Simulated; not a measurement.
Debugging a rigid scan of one bond length of ClH₅Si₃, SMILES Cl[SiH]1[SiH2][SiH2]1 (unnamed code's Python interface).

The script, `clh5si3.py`:
```python
"""Potential curve of ClH5Si3 along one bond."""

import warnings

import dft
import numpy as np

GEOMETRY = """
Cl   -2.09810    1.18980   -1.44240
Si   -0.45770    0.14300   -1.20310
Si    0.87090    0.82380    0.43200
Si   -0.27700   -1.06510    0.66880
H     0.14290   -0.40420   -2.47330
H     0.46630    1.95520    1.32830
H     2.39080    0.56110    0.31070
H    -1.40810   -0.93730    1.66830
H     0.45850   -2.31250    0.69350
"""

warnings.simplefilter("ignore", dft.DeckWarning)

mol = dft.Crystal.molecule()
for line in GEOMETRY.strip().splitlines():
    symbol, *xyz = line.split()
    mol = mol.atom(symbol, [float(v) for v in xyz])

symbols = [site.symbol for site in mol.cartesian_sites]
start = np.array([site.position_ang for site in mol.cartesian_sites])
axis = (start[6] - start[2]) / np.linalg.norm(start[6] - start[2])
moving = [6]
lengths, energies = [1.362, 1.423, 1.485, 1.547, 1.609, 1.671, 1.733, 1.826], []
for length in lengths:
    xyz = start.copy()
    xyz[moving] += (length - np.linalg.norm(start[6] - start[2])) * axis
    point = dft.Crystal.molecule()
    for symbol, place in zip(symbols, xyz):
        point = point.atom(symbol, place.tolist())
    base = (
        point.calculation()
        .basis(gaussian="def2-SVP")
        .functional("pbe0")
    )
    report = base.run().report
    energies.append(report["etot"])
    print(f"r = {length:6.3f} A  E = {energies[-1]:.5f} eV  <S^2> = {abs(report['mean_field']['state']['spin_squared']):.3f}")

# quartic fit about the minimum
fit = np.polynomial.Polynomial.fit(lengths, np.array(energies) - min(energies), 4).convert()
roots = [r.real for r in fit.deriv().roots() if abs(r.imag) < 1e-9 and fit.deriv(2)(r.real) > 0]
r_e = min(roots, key=lambda r: abs(r - lengths[int(np.argmin(energies))]))
print(f"minimum of the fit at {r_e:.4f} A, force constant {fit.deriv(2)(r_e):.2f} eV/A^2")
```

```console
$ python clh5si3.py
Traceback (most recent call last):
  File "clh5si3.py", line 44, in <module>
    energies.append(report["etot"])
                    ~~~~~~^^^^^^^^
KeyError: 'etot'
```

Why does it end like this?

The fault: the report has no such key (the free energy stands under free_energy_ev). The correction:

The script, `clh5si3.py`:
```python
"""Potential curve of ClH5Si3 along one bond."""

import warnings

import dft
import numpy as np

GEOMETRY = """
Cl   -2.09810    1.18980   -1.44240
Si   -0.45770    0.14300   -1.20310
Si    0.87090    0.82380    0.43200
Si   -0.27700   -1.06510    0.66880
H     0.14290   -0.40420   -2.47330
H     0.46630    1.95520    1.32830
H     2.39080    0.56110    0.31070
H    -1.40810   -0.93730    1.66830
H     0.45850   -2.31250    0.69350
"""

warnings.simplefilter("ignore", dft.DeckWarning)

mol = dft.Crystal.molecule()
for line in GEOMETRY.strip().splitlines():
    symbol, *xyz = line.split()
    mol = mol.atom(symbol, [float(v) for v in xyz])

symbols = [site.symbol for site in mol.cartesian_sites]
start = np.array([site.position_ang for site in mol.cartesian_sites])
axis = (start[6] - start[2]) / np.linalg.norm(start[6] - start[2])
moving = [6]
lengths, energies = [1.362, 1.423, 1.485, 1.547, 1.609, 1.671, 1.733, 1.826], []
for length in lengths:
    xyz = start.copy()
    xyz[moving] += (length - np.linalg.norm(start[6] - start[2])) * axis
    point = dft.Crystal.molecule()
    for symbol, place in zip(symbols, xyz):
        point = point.atom(symbol, place.tolist())
    base = (
        point.calculation()
        .basis(gaussian="def2-SVP")
        .functional("pbe0")
    )
    report = base.run().report
    energies.append(report["free_energy_ev"])
    print(f"r = {length:6.3f} A  E = {energies[-1]:.5f} eV  <S^2> = {abs(report['mean_field']['state']['spin_squared']):.3f}")

# quartic fit about the minimum
fit = np.polynomial.Polynomial.fit(lengths, np.array(energies) - min(energies), 4).convert()
roots = [r.real for r in fit.deriv().roots() if abs(r.imag) < 1e-9 and fit.deriv(2)(r.real) > 0]
r_e = min(roots, key=lambda r: abs(r - lengths[int(np.argmin(energies))]))
print(f"minimum of the fit at {r_e:.4f} A, force constant {fit.deriv(2)(r_e):.2f} eV/A^2")
```

After the fix:

Output of `python clh5si3.py`:
```text
r =  1.362 A  E = -36210.90541 eV  <S^2> = 0.000
r =  1.423 A  E = -36211.04432 eV  <S^2> = 0.000
r =  1.485 A  E = -36211.09324 eV  <S^2> = 0.000
r =  1.547 A  E = -36211.07081 eV  <S^2> = 0.000
r =  1.609 A  E = -36210.99431 eV  <S^2> = 0.000
r =  1.671 A  E = -36210.87738 eV  <S^2> = 0.000
r =  1.733 A  E = -36210.73070 eV  <S^2> = 0.000
r =  1.826 A  E = -36210.47267 eV  <S^2> = 0.000
minimum of the fit at 1.4941 A, force constant 17.88 eV/A^2
```

What to keep in mind:
- Total energies depend on the basis set; only differences at equal settings carry meaning.
- The rest of the molecule is held rigid at a force-field or estimated start geometry, and the basis set is modest; single-reference methods fail as a bond breaks.
- The orbitals are restricted, so S² is zero by construction.
- Finished in 28 s on 1 thread of Arm Neoverse V2 (shared host), peak memory 0.26 GiB.
